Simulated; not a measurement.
# TiS: the cost of one run

Program: an electronic-structure code. Level of theory: DFT LDA+U (U_eff = 1 eV on Ti d), plane waves, PAW. These are calculated values, not measurements.

2 further runs of the same task are left out: 2 that didn't finish. Runs told in other sessions of the task aren't counted.

## (1) The system as given

It takes space group P4_2/mmc (No. 131, tetragonal). Conventional cell: a = 4.354 Å, b = 4.354 Å, c = 5.421 Å, α = 90.00°, β = 90.00°, γ = 90.00°. Ti (site symmetry mmm) is surrounded by 4 S at 2.56 Å. S (site symmetry -4m2) is surrounded by 4 Ti at 2.56 Å.

As a file:

```xyz
8
Lattice="4.3539 0.0000 5.4206 0.0000 4.3539 5.4206 0.0000 0.0000 10.8412" Properties=species:S:1:pos:R:3 pbc="T T T"
Ti    0.0000    2.1769   10.8412
Ti    2.1769    0.0000    2.7103
S     0.0000    0.0000    1.3551
S     0.0000    0.0000    4.0654
Ti    0.0000    2.1769    5.4206
Ti    2.1769    0.0000    8.1309
S     0.0000    0.0000    6.7757
S     0.0000    0.0000    9.4860
```

An earlier series on this cell reached its lowest free state from «ferromagnetic start, free, symmetry kept, no search», perhaps among other starts.

## (2) Antiferromagnetic directions held

Contents of input.yaml:

```yaml
crystal:
  lattice:
    - [4.35387706, 0.0, 5.42058714]
    - [0.0, 4.35387706, 5.42058714]
    - [0.0, 0.0, 10.84117428]
  atoms:
    - { symbol: Ti, position: [0.0, 0.5, 0.75], spin: 2.0 }
    - { symbol: Ti, position: [0.5, 0.0, 0.0], spin: -2.0 }
    - { symbol: S, position: [0.0, 0.0, 0.125] }
    - { symbol: S, position: [0.0, 0.0, 0.375] }
    - { symbol: Ti, position: [0.0, 0.5, 0.25], spin: 2.0 }
    - { symbol: Ti, position: [0.5, 0.0, 0.5], spin: -2.0 }
    - { symbol: S, position: [0.0, 0.0, 0.625] }
    - { symbol: S, position: [0.0, 0.0, 0.875] }
basis:
  ecutwfc: 420
  ecutrho_ratio: 4
kpoints:
  mp_grid: { grid: [5, 5, 5] }
hamiltonian:
  xc: lda
  hubbard:
    sites:
      - { site: 0, l: d, u_eff: 1.0, starting_ns: [{ spin: up, occupation_matrix: s0up }, { spin: down, occupation_matrix: s0down }] }
      - { site: 1, l: d, u_eff: 1.0, starting_ns: [{ spin: up, occupation_matrix: s1up }, { spin: down, occupation_matrix: s1down }] }
      - { site: 4, l: d, u_eff: 1.0, starting_ns: [{ spin: up, occupation_matrix: s4up }, { spin: down, occupation_matrix: s4down }] }
      - { site: 5, l: d, u_eff: 1.0, starting_ns: [{ spin: up, occupation_matrix: s5up }, { spin: down, occupation_matrix: s5down }] }
    occupation_matrices:
      s0up:
        matrix:
          - [0.88725, 0.0, 0.0, -0.26789, 0.0]
          - [0.0, 0.02, 0.0, 0.0, 0.0]
          - [0.0, 0.0, 0.02, 0.0, 0.0]
          - [-0.26789, 0.0, 0.0, 0.10275, 0.0]
          - [0.0, 0.0, 0.0, 0.0, 0.97]
      s0down:
        matrix:
          - [0.02, 0.0, 0.0, 0.0, 0.0]
          - [0.0, 0.02, 0.0, 0.0, 0.0]
          - [0.0, 0.0, 0.02, 0.0, 0.0]
          - [0.0, 0.0, 0.0, 0.02, 0.0]
          - [0.0, 0.0, 0.0, 0.0, 0.02]
      s1up:
        matrix:
          - [0.02, 0.0, 0.0, 0.0, 0.0]
          - [0.0, 0.02, 0.0, 0.0, 0.0]
          - [0.0, 0.0, 0.02, 0.0, 0.0]
          - [0.0, 0.0, 0.0, 0.02, 0.0]
          - [0.0, 0.0, 0.0, 0.0, 0.02]
      s1down:
        matrix:
          - [0.88725, 0.0, 0.0, 0.26789, 0.0]
          - [0.0, 0.02, 0.0, 0.0, 0.0]
          - [0.0, 0.0, 0.02, 0.0, 0.0]
          - [0.26789, 0.0, 0.0, 0.10275, 0.0]
          - [0.0, 0.0, 0.0, 0.0, 0.97]
      s4up:
        matrix:
          - [0.88725, 0.0, 0.0, -0.26789, 0.0]
          - [0.0, 0.02, 0.0, 0.0, 0.0]
          - [0.0, 0.0, 0.02, 0.0, 0.0]
          - [-0.26789, 0.0, 0.0, 0.10275, 0.0]
          - [0.0, 0.0, 0.0, 0.0, 0.97]
      s4down:
        matrix:
          - [0.02, 0.0, 0.0, 0.0, 0.0]
          - [0.0, 0.02, 0.0, 0.0, 0.0]
          - [0.0, 0.0, 0.02, 0.0, 0.0]
          - [0.0, 0.0, 0.0, 0.02, 0.0]
          - [0.0, 0.0, 0.0, 0.0, 0.02]
      s5up:
        matrix:
          - [0.02, 0.0, 0.0, 0.0, 0.0]
          - [0.0, 0.02, 0.0, 0.0, 0.0]
          - [0.0, 0.0, 0.02, 0.0, 0.0]
          - [0.0, 0.0, 0.0, 0.02, 0.0]
          - [0.0, 0.0, 0.0, 0.0, 0.02]
      s5down:
        matrix:
          - [0.88725, 0.0, 0.0, 0.26789, 0.0]
          - [0.0, 0.02, 0.0, 0.0, 0.0]
          - [0.0, 0.0, 0.02, 0.0, 0.0]
          - [0.26789, 0.0, 0.0, 0.10275, 0.0]
          - [0.0, 0.0, 0.0, 0.0, 0.97]
    ns_hold: { iters: 8 }
scf:
  occupations: { method: gaussian, width: 0.05 }
  lower_state_search: "off"
  max_iter: 150
output:
  forces: true
  stress: true
  eigenvalues: true
  populations: true
  hubbard:
    sites:
      - { site: 0, l: d }
      - { site: 1, l: d }
      - { site: 4, l: d }
      - { site: 5, l: d }
magnetization:
  spin_polarized: true
  spin_locking: { lock_directions: true }
```

The typed matrices put 0.97 on the chosen orbitals and 0.02 on the others, and are held for 8 cycles. 

On the command line:

```console
> dft run input.yaml --threads 4 --pin off --max-ram 6144MiB --backend cpu --events-out ev --progress --plain --runs-dir out
```

What time and memory should one allow on 4 threads of Arm Neoverse N1, shared host?

About 91 s, with a peak of 1 GiB.
